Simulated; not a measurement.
# GdBr3 (C2/m): melt, quench and glass, part 3 of 4

Aim: pack the atoms of GdBr3 (C2/m) at random at 1.22 times the crystal's volume, melt them at 1600 K, quench, and relax to a glass.

DFT PBEsol, scalar-relativistic, plane waves, PAW. Earlier steps stand in the parts before.

### 14 Relaxing the quenched cell, volume free

Contents of input.yaml:

```yaml
crystal:
  lattice:
    - [9.0167939017, 0.0, 0.0]
    - [0.0, 9.0167939017, 0.0]
    - [0.0, 0.0, 9.0167939017]
  atoms:
    - { symbol: Br, position: [0.4969591941, 0.5625873941, 0.7834694064] }
    - { symbol: Br, position: [0.3286642484, 0.936380865, 0.9414002016] }
    - { symbol: Br, position: [0.3393011764, 0.0035495484, 0.3674127908] }
    - { symbol: Br, position: [0.5676694611, 0.24518775, 0.6323393494] }
    - { symbol: Br, position: [0.8257104822, 0.5843437002, 0.0078335171] }
    - { symbol: Br, position: [0.0621631577, 0.4668101905, 0.5589465427] }
    - { symbol: Br, position: [0.0244865478, 0.1531736744, 0.8547825758] }
    - { symbol: Br, position: [0.700089131, 0.4727378004, 0.3728805677] }
    - { symbol: Br, position: [0.7026891643, 0.9328840828, 0.1395764309] }
    - { symbol: Br, position: [0.3026837061, 0.4315436454, 0.1665203398] }
    - { symbol: Br, position: [0.7772883004, 0.872606767, 0.612726936] }
    - { symbol: Br, position: [0.9417621282, 0.1493344654, 0.3256997031] }
    - { symbol: Gd, position: [0.6568052624, 0.0464278629, 0.4062114546], spin: 7.59 }
    - { symbol: Gd, position: [0.7977124795, 0.4722883319, 0.6824437902], spin: 7.59 }
    - { symbol: Gd, position: [0.1811217133, 0.1364168368, 0.1329201636], spin: 7.59 }
    - { symbol: Gd, position: [0.5228793105, 0.6890714598, 0.0547994017], spin: 7.59 }
basis:
  ecutwfc: 420
kpoints:
  mp_grid: { grid: [1, 1, 1] }
hamiltonian:
  xc: pbesol
scf:
  occupations: { method: gaussian, width: 0.05 }
  lower_state_search: "off"
output:
  forces: true
  stress: true
  eigenvalues: true
  populations: true
  hubbard: { sites: [{ species: Gd, l: f }] }
magnetization:
  spin_polarized: true
relax:
  adjacent_minimum: "off"
  f_tol: 0.05
  max_steps: 45
  cell: { stress_tol: 0.3, fix: [shape] }
```

Command:

```sh
> dft run input.yaml --threads 8 --pin off --max-ram 14336MiB --backend cpu --events-out ev --progress --plain --runs-dir out
```

Output (excerpt; [...] marks lines left out):

```text
Warning: RAYON_NUM_THREADS=8 ignored (pool sized by the plan → 8); use --threads N
Gd: projections on atomic orbitals take those of the free atom [Kr 4d10] 4f7 5s2 5p6 5d1 6s2, of charge +0.00 (hamiltonian.pseudopotentials.projection_atoms); the dataset's partial waves leave at most 2.5e-4 of an orbital's norm unspanned inside its sphere
[...]
Pseudopotentials: kind: paw
Pseudopotential: Br, paw, valence charge 7, recommended cutoff 420 eV (normal), Br.paw
[...]
Starting moments: Σ|m| = 30.36 μB on 4 of 16 sites; this step starts from the density that it was given
[...]
spin=Collinear: Resta preconditioning applied to the charge; magnetization (m = ρ↑ − ρ↓) channel mixes plain (no charge-response kernel on spin).
[...]
SCF iter   3: F=—  HF=-69776.037924 eV  |F-HF|=—  |Δ(HF+E_count)|=    1.76e0  Δρ=7.63e-3 (↑2.98e-3 ↓7.63e-3)  dr2=9.41e-1  dr2_m=4.93e-2  M=28.000 μB ∫|m|=28.084 μB  β_m=0.48  ethr=1.88e-4  ⟨swp⟩=3.0  Hψ=505  notcnv=0  defer=14
```

### 15 The log goes on: the quenched cell relaxed, volume free

Output, continued (excerpt; [...] marks lines left out):

```text
SCF iter   4: F=—  HF=-69775.837276 eV  |F-HF|=—  |Δ(HF+E_count)|=   2.01e-1  Δρ=1.22e-3 (↑5.19e-4 ↓1.22e-3)  dr2=1.86e-2  dr2_m=2.70e-3  M=28.000 μB ∫|m|=28.184 μB  β_m=0.59  ethr=1.88e-4  ⟨swp⟩=4.0  Hψ=488  notcnv=0  defer=14
[...]
relax step  23: F+E_penalty+E_count = -69778.01086979 eV  Δ(F+E_penalty+E_count) = -3.746e-3 eV  max|allowed force component| = 1.108e-2 eV/Å  Δτ_max = 0.0496 Å  P = -0.007 GPa  Ω = 599.706 Å³  energy of the carried Pulay correction = +1.199e-2 eV  fix = [alpha, beta, gamma, b/a, c/a]  [...]
Basis set: ecut = 420 eV, 11753 PW (Γ), exchange–correlation on 120×120×120 points (8 copies of the dense FFT grid, shifted against one another)
[...]
```

### 16 The log goes on: the quenched cell relaxed, volume free

The log, continued:

```text
SCF iter   1: F=—  HF=-69777.999172 eV  |F-HF|=—  |Δ(HF+E_count)|=         —  Δρ=9.84e-5 (↑5.92e-5 ↓9.84e-5)  dr2=1.02e-5  dr2_m=1.87e-5  M=28.000 μB ∫|m|=28.125 μB  β_m=0.30  ethr=4.53e-7  ⟨swp⟩=4.0  Hψ=1765  notcnv=0
preconditioner: auto → Resta (q_TF=auto, 2.180 Å⁻¹)  ε∞=5.5  [insulator: Δε(μ)=1.510 eV  Ē_g=7.927 eV  σ=0.050 eV  W_gap=1.00  n_scr=92 (ndim 8)  ℏωp=16.9 eV  f_vac=0.168  D(μ)=0.00/eV (n_scr^D=0)  ε∞_Penn≈5.5]
spin=Collinear: Resta preconditioning applied to the charge; magnetization (m = ρ↑ − ρ↓) channel mixes plain (no charge-response kernel on spin).
SCF iter   2: F=—  HF=-69777.999079 eV  |F-HF|=—  |Δ(HF+E_count)|=   9.24e-5  Δρ=6.97e-5 (↑4.34e-5 ↓6.97e-5)  dr2=6.31e-6  dr2_m=9.34e-6  M=28.000 μB ∫|m|=28.125 μB  β_m=0.60  ethr=6.55e-9  ⟨swp⟩=2.0  Hψ=315  notcnv=0
SCF iter   3: F=—  HF=-69777.999106 eV  |F-HF|=—  |Δ(HF+E_count)|=   2.64e-5  Δρ=1.46e-5 (↑8.45e-6 ↓1.46e-5)  dr2=2.47e-6  dr2_m=2.16e-7  M=28.000 μB ∫|m|=28.125 μB  β_m=0.49  ethr=4.04e-9  ⟨swp⟩=2.0  Hψ=380  notcnv=0
SCF iter   4: F=—  HF=-69777.999105 eV  |F-HF|=—  |Δ(HF+E_count)|=   6.35e-7  Δρ=1.84e-6 (↑1.84e-6 ↓1.52e-6)  dr2=3.66e-8  dr2_m=2.41e-9  M=28.000 μB ∫|m|=28.125 μB  β_m=0.64  ethr=1.58e-9  ⟨swp⟩=2.0  Hψ=298  notcnv=0
SCF iter   5: F=-69777.999105 eV  HF=-69777.999105 eV  |F-HF|=3.68e-9  |Δ(HF+E_count)|=   4.25e-9  Δρ=4.60e-7 (↑3.58e-7 ↓4.60e-7)  dr2=3.53e-9  dr2_m=1.54e-10  M=28.000 μB ∫|m|=28.125 μB  ethr=3.69e-12  ⟨swp⟩=7.0  Hψ=923  notcnv=0
SCF 24 converged in 5 iterations: F = -69777.999105 eV  dr2 = 3.53e-9
relax step  24: F+E_penalty+E_count = -69777.99910517 eV  Δ(F+E_penalty+E_count) = +1.176e-2 eV  max|allowed force component| = 1.094e-2 eV/Å  Δτ_max = 0.0000 Å  P = -0.010 GPa  Ω = 599.706 Å³  fix = [alpha, beta, gamma, b/a, c/a]  reactions: b/a -0.178, c/a +0.408 GPa; alpha -0.146, beta -0.199, gamma +0.007 GPa/rad  stress off target by 1.01e-2 GPa on what of the cell is left free  SCF on the basis re-selected at this cell (its energy is not comparable with the rows above)  (5 SCF iters)
basis re-selected at this cell: Δ(F+E_penalty+E_count) = +1.176e-2 eV, ΔP = -0.003 GPa vs the last step (what re-selecting the basis moved, of the pressure what is left beyond the Pulay correction that the steps carried, after the strain that the cell walked since its last selection, with what the two solves' SCF thresholds leave and, on support functions, any second-order correction that the steps lacked; it is no measure of the basis error at this ecutwfc). The dense FFT grid was sized anew with the basis: this SCF ran on 60×60×60 points, the steps before it on 64×64×64, so part of this shift can come from that change (see relax.cell in the input reference). This SCF's stress stands 1.01e-2 GPa from its target on what of the cell is left free (relax.cell.stress_tol is 3.00e-1 GPa) and its largest allowed force component is 1.09e-2 eV/Å (relax.f_tol is 5.00e-2 eV/Å): within both
SCF converged after 5 iterations
Magnetization: 28.0000 μB (92.0000 up, 64.0000 down)
Absolute magnetization: 28.1234 μB (∫|ρ↑−ρ↓|, with the PAW one-centre terms)
Spin contamination: 0.0393 ħ² per cell (⟨S²⟩ above its minimum at these occupations)
Per-site moments (μB) at R_I (Å): [(0.008200625145070174, 1.123460738145155), (0.00020546136537883474, 1.1543778859631), (0.007350462937414445, 1.1427044023090902), (-0.0008076684781050446, 1.1384941805592266), (0.0012773708987459044, 1.14700598706432), (0.004115285656033856, 1.0742981116619599), (0.007848098649493781, 1.0748771794070409), (0.0018907601219710958, 1.1879809139126956), (-0.0011869052971915377, 1.2083680350779182), (-0.001180825793381633, 1.1463129667218916), (-0.0036879216448800355, 1.1422512830640255), (-0.003123036551665507, 1.1445614273279956), (6.8941937258692265, 1.1384941805592266), (6.854803744085737, 1.0742981116619599), (6.851489399827057, 1.0748771794070409), (6.883772343565892, 1.123460738145155)]
Free energy (F): -69777.999105 eV
Harris-Foulkes:  -69777.999105 eV  (|F-HF|=3.68e-9)
Internal energy: -69777.999105 eV  (E = F + TS)
E sigma→0 (E₀):  -69777.999105 eV
Fermi energy:    3.133569 eV
--- Per-component energies (eV) ---
  E_band       = -987.825769
  E_kinetic    = 3208.832375
  E_local      = -17178.265495  (includes V_loc(G=0)·N_el)
  E_nonlocal   = 2025.149471
  E_hartree    = 6889.547541
  E_xc         = -4063.790497
  E_vxc        = -2253.478302  (∫ρ·V_xc dr)
  E_paw        = -51826.736811  (= ΣΔE_a)
  E_vpaw       = -569.160572  (= ΣTr[D̂ρ^β])
  E_aug_tail   = -0.000002  (compensation charges beyond the density's cutoff)
  E_ewald      = -8836.487615
  E_core_change = 3.751927  (= ΣΔE_core)
  E_smearing   = -0.000000  (= −TS)
  E_closure    = -0.000000  (closes the sum)
  Σ components = -69777.999105   (vs F -69777.999105, Δ=0.00e0)
--- Forces (eV/Å), atoms counted from 1 ---
  atom   1  Br    -0.00685800    -0.00180069     0.00585291
  atom   2  Br    -0.00229086     0.00959610    -0.00138048
  atom   3  Br     0.01093891     0.00334970    -0.00964352
  atom   4  Br    -0.00347911    -0.00403395    -0.00397529
  atom   5  Br     0.00843184    -0.00071318     0.00340057
  atom   6  Br    -0.00409652     0.00240329     0.00575056
  atom   7  Br     0.00122540     0.00682475    -0.00556877
  atom   8  Br     0.00141554     0.00381370     0.00784457
  atom   9  Br    -0.00257666     0.00436102     0.00203700
  atom  10  Br     0.00097108    -0.00199450    -0.00269159
  atom  11  Br    -0.00245688    -0.00129136    -0.00787284
  atom  12  Br    -0.00207274    -0.00182147    -0.00002390
  atom  13  Gd    -0.00639710    -0.00028022     0.00860816
  atom  14  Gd     0.00726761    -0.00651951    -0.00927285
  atom  15  Gd     0.00413024    -0.00796838     0.00799981
  atom  16  Gd    -0.00415945    -0.00392737    -0.00106178
  max |Σ_I F_I| component: 6.70e-6 eV/Å
--- Stress (GPa, compression-positive) ---
       -0.240632      -0.007072       0.198726
       -0.007072      -0.188066       0.145719
        0.198726       0.145719       0.398371
  P = ⅓ Tr σ = -0.0101 GPa (-0.101 kbar)
--- Band table (eV) ---
  k-point 0 ↑: bands = ["-41.7949", "-41.7831", "-41.3711", "-41.3037", "-19.2922", "-19.2709", "-19.2547", "-19.2437", "-19.2324", "-19.2111", "-18.8841", "-18.8613", "-18.8309", "-18.8083", "-18.7955", "-18.7469", "-11.8268", "-11.5348", "-11.2003", "-11.1384", "-11.0765", "-11.0427", "-10.9430", "-10.8957", "-10.8639", "-10.8270", "-9.9488", "-9.8667", "-1.4816", "-1.3857", "-1.3380", "-1.3250", "-1.3195", "-1.3088", "-1.3046", "-1.2943", "-1.2853", "-1.2779", "-1.2737", "-1.2616", "-1.2563", "-1.2485", "-1.1544", "-1.0095", "-0.9629", "-0.9139", "-0.8714", "-0.8494", "-0.8377", "-0.8228", "-0.8113", "-0.8058", "-0.7967", "-0.7844", "-0.7583", "-0.7507", "-0.7384", "-0.7277", "-0.7170", "-0.5638", "-0.4145", "-0.3140", "-0.1297", "-0.0430", "0.0486", "0.1533", "0.1834", "0.2208", "0.3492", "0.3794", "0.5246", "0.5884", "0.6511", "0.7571", "0.7668", "0.9345", "1.0802", "1.1030", "1.1796", "1.2226", "1.2897", "1.4096", "1.4497", "1.5620", "1.6298", "1.7030", "1.8788", "2.0353", "2.1627", "2.1984", "2.2421", "2.3782", "5.6418", "5.8252", "6.0800", "6.1651", "6.2092", "6.2910", "6.4671", "6.5897", "6.6809", "6.7213", "6.8654", "6.9797", "7.1347", "7.3279", "7.7033", "7.9597", "8.0298", "8.1140", "8.2567", "8.4779"]
  k-point 0 ↓: bands = ["-38.7611", "-38.7473", "-38.3432", "-38.2748", "-17.1523", "-17.1116", "-17.1014", "-17.0885", "-17.0856", "-17.0488", "-16.7304", "-16.7077", "-16.6811", "-16.6637", "-16.6459", "-16.5993", "-11.7781", "-11.5016", "-11.1525", "-11.0957", "-11.0317", "-10.9866", "-10.8659", "-10.8221", "-10.8082", "-10.7667", "-9.8783", "-9.7975", "-1.2125", "-0.9324", "-0.7034", "-0.5659", "-0.3522", "-0.2838", "-0.0732", "0.0086", "0.0924", "0.1979", "0.2171", "0.2531", "0.3620", "0.3777", "0.5262", "0.5742", "0.6585", "0.7500", "0.7761", "0.8973", "1.0405", "1.0723", "1.1272", "1.1818", "1.2994", "1.3186", "1.3837", "1.5271", "1.6048", "1.6830", "1.8298", "1.9099", "2.0849", "2.1348", "2.2140", "2.3279", "3.8889", "3.9012", "3.9031", "3.9093", "3.9203", "3.9342", "3.9438", "3.9597", "3.9744", "3.9850", "3.9998", "4.0019", "4.0052", "4.0214", "4.3299", "4.3350", "4.3480", "4.3714", "4.3868", "4.4054", "4.4189", "4.4491", "4.4582", "4.4709", "4.5026", "4.5241", "4.5348", "4.5777", "6.2510", "6.4494", "6.7003", "6.7445", "6.8662", "6.9533", "7.0693", "7.2528", "7.3625", "7.4087", "7.4796", "7.5714", "7.8249", "8.0209", "8.3746", "8.6243", "8.6542", "8.7806", "8.9126", "9.1016"]
--- Relaxed structure (23 steps of the walk, 22 accepted, 1 SCFs on fresh bases) ---
  F+E_penalty+E_count = -69777.99910517 eV   max|allowed force component| = 1.094e-2 eV/Å   (the final SCF, on the basis selected at the relaxed cell)
  cell:  # Å, volume = 599.7057 Å³
    - [8.432947277682146, -3.361660763251966e-113, 1.711690086360387e-112]
    - [-3.361660763251966e-113, 8.432947277682146, 7.0840811877907885e-112]
    - [1.711690086360387e-112, 7.0840811877907885e-112, 8.432947277682146]
  atoms:
    - { symbol: Br, position: [0.4606489335291704, 0.6587395814340843, 0.7417505495289016] }
    - { symbol: Br, position: [0.1819683161898496, 0.7498670308552585, 1.0856086507906668] }
    - { symbol: Br, position: [0.34459324235746847, -0.02165056260571626, 0.44529419659478514] }
    - { symbol: Br, position: [0.6210580223045541, 0.27699167659767643, 0.5916396755106283] }
    - { symbol: Br, position: [0.7828455941138455, 0.4860287552908716, -0.025613867903456655] }
    - { symbol: Br, position: [0.06086145976717153, 0.48676136155421545, 0.538818831469374] }
    - { symbol: Br, position: [0.1870387821012028, 0.18694703067514337, 0.8529216589438052] }
    - { symbol: Br, position: [0.6832049503460867, 0.6767304188389293, 0.34106612184712015] }
    - { symbol: Br, position: [0.5633050356613585, 0.9717468484736036, 0.06905839641852837] }
    - { symbol: Br, position: [0.3941477561769248, 0.3631054732086808, 0.22602216728836766] }
    - { symbol: Br, position: [0.8426155680030256, 0.8936636925182724, 0.6584144775600058] }
    - { symbol: Br, position: [0.929208418063159, 0.14612053253079554, 0.2559299610027145] }
    - { symbol: Gd, position: [0.6690083676533514, 0.011776226510790007, 0.4059580144910682] }
    - { symbol: Gd, position: [0.7833685327054719, 0.5597990050088134, 0.6530117484666853] }
    - { symbol: Gd, position: [0.23282156073640878, 0.07672633399443866, 0.13793924983198777] }
    - { symbol: Gd, position: [0.49129092369095145, 0.6319909701141431, 0.062143339558818206] }
--- Löwdin populations: 16 sites ---
  site symbol       q [e]    m [muB]
     0     Br      7.1728     0.0192
     1     Br      7.1668     0.0060
     2     Br      7.1739     0.0179
     3     Br      7.1207     0.0037
     4     Br      7.1670     0.0079
     5     Br      7.2291     0.0130
     6     Br      7.2301     0.0192
     7     Br      7.1053     0.0084
     8     Br      7.1557     0.0041
     9     Br      7.1573     0.0027
    10     Br      7.1482     0.0005
    11     Br      7.1463     0.0013
    12     Gd     17.4079     6.9788
    13     Gd     17.4357     6.9660
    14     Gd     17.4278     6.9614
    15     Gd     17.3748     6.9716
  spilling = 0.002439 (of n_electrons = 156.000000)
--- Occupation matrices: 4 shells (Löwdin-built; ε = 2.00e-2, provisional) ---
  Gd12 f_4F: site group C1 (1)
  Gd12 f_4F up     Tr n = 6.9978  λ = 0.999 1.000 1.000 1.000 1.000 1.000 1.000  [7× z3 0.14 A(1.00)]
  Gd12 f_4F dn     Tr n = 0.1420  λ = 0.005 0.011 0.012 0.020 0.025 0.034 0.036  [7× z3 0.14 A(1.00)]
  Gd13 f_4F: site group C1 (1)
  Gd13 f_4F up     Tr n = 6.9976  λ = 0.999 0.999 1.000 1.000 1.000 1.000 1.000  [7× z3 0.14 A(1.00)]
  Gd13 f_4F dn     Tr n = 0.1545  λ = 0.001 0.009 0.013 0.017 0.030 0.035 0.049  [7× z3 0.14 A(1.00)]
  Gd14 f_4F: site group C1 (1)
  Gd14 f_4F up     Tr n = 6.9977  λ = 0.999 0.999 1.000 1.000 1.000 1.000 1.000  [7× z3 0.14 A(1.00)]
  Gd14 f_4F dn     Tr n = 0.1575  λ = 0.001 0.009 0.013 0.015 0.033 0.036 0.052  [7× z3 0.14 A(1.00)]
  Gd15 f_4F: site group C1 (1)
  Gd15 f_4F up     Tr n = 6.9979  λ = 0.999 1.000 1.000 1.000 1.000 1.000 1.000  [7× z3 0.14 A(1.00)]
  Gd15 f_4F dn     Tr n = 0.1456  λ = 0.004 0.009 0.011 0.020 0.026 0.031 0.044  [7× z3 0.14 A(1.00)]
  Tr n, λ and their labels are of the run-group-symmetrised matrices; stabiliser: 1 of 2 elements of G0×{1,Θ} (closed), max defect 8.4e-16 at τ = 4.2e-3
```

Wall time 67 s (8 threads of Arm Neoverse V1, shared host); peak memory 0.99 GiB.

Step by step:

```tsv
step	energy from step 1 (eV/cell)	largest force component (eV/Å)	pressure (GPa)	volume (Å³)
1	0.0000	1.3955	-1.78	733.09
2	-1.3373	0.6144	-0.54	690.96
3	-1.9036	0.4476	0.06	664.43
4	-2.1430	0.3575	0.09	664.27
5	-2.3045	0.2298	0.12	665.09
6	-2.3911	0.1598	0.07	671.96
7	-2.4607	0.0695	-0.08	678.21
8	-2.5187	0.0915	-0.05	680.85
9	-2.5921	0.1252	-0.12	681.53
10	-2.6922	0.1918	-0.22	679.33
11	-2.7978	0.2511	-0.30	676.09
12	-2.9085	0.2396	-0.40	672.24
13	-3.0136	0.1230	-0.08	661.93
14	-3.0479	0.6013	-0.03	650.08
15	-3.1637	0.4723	-0.04	639.00
16	-3.2891	0.1319	-0.04	632.60
17	-3.3814	0.1376	-0.10	626.05
18	-3.4357	0.1769	-0.09	621.33
19	-3.4780	0.1793	-0.03	611.04
20	-3.5035	0.0465	0.01	603.59
21	-3.5089	0.1294	-0.04	597.40
22x	-3.5029	0.2163	0.10	600.31
23	-3.5126	0.0111	-0.01	599.71
24	-3.5008	0.0109	-0.01	599.71
```

Step 1 is the start. Step 24 repeats the geometry before on a plane-wave basis chosen anew for that cell, so the energy can jump there without any move; the table keeps such jumps. 1 step was tried and not accepted (22; marked x where the table lists them).

| input's cell | before | after | change |
| --- | --- | --- | --- |
| a (Å) | 9.017 | 8.433 | -6.5 % |
| b (Å) | 9.017 | 8.433 | -6.5 % |
| c (Å) | 9.017 | 8.433 | -6.5 % |
| volume (Å³/atom) | 45.82 | 37.48 | -18.2 % |

The atom that moved most is Br2, by 2.34 Å, apart from the change of the cell.

[end of part 3 of 4]
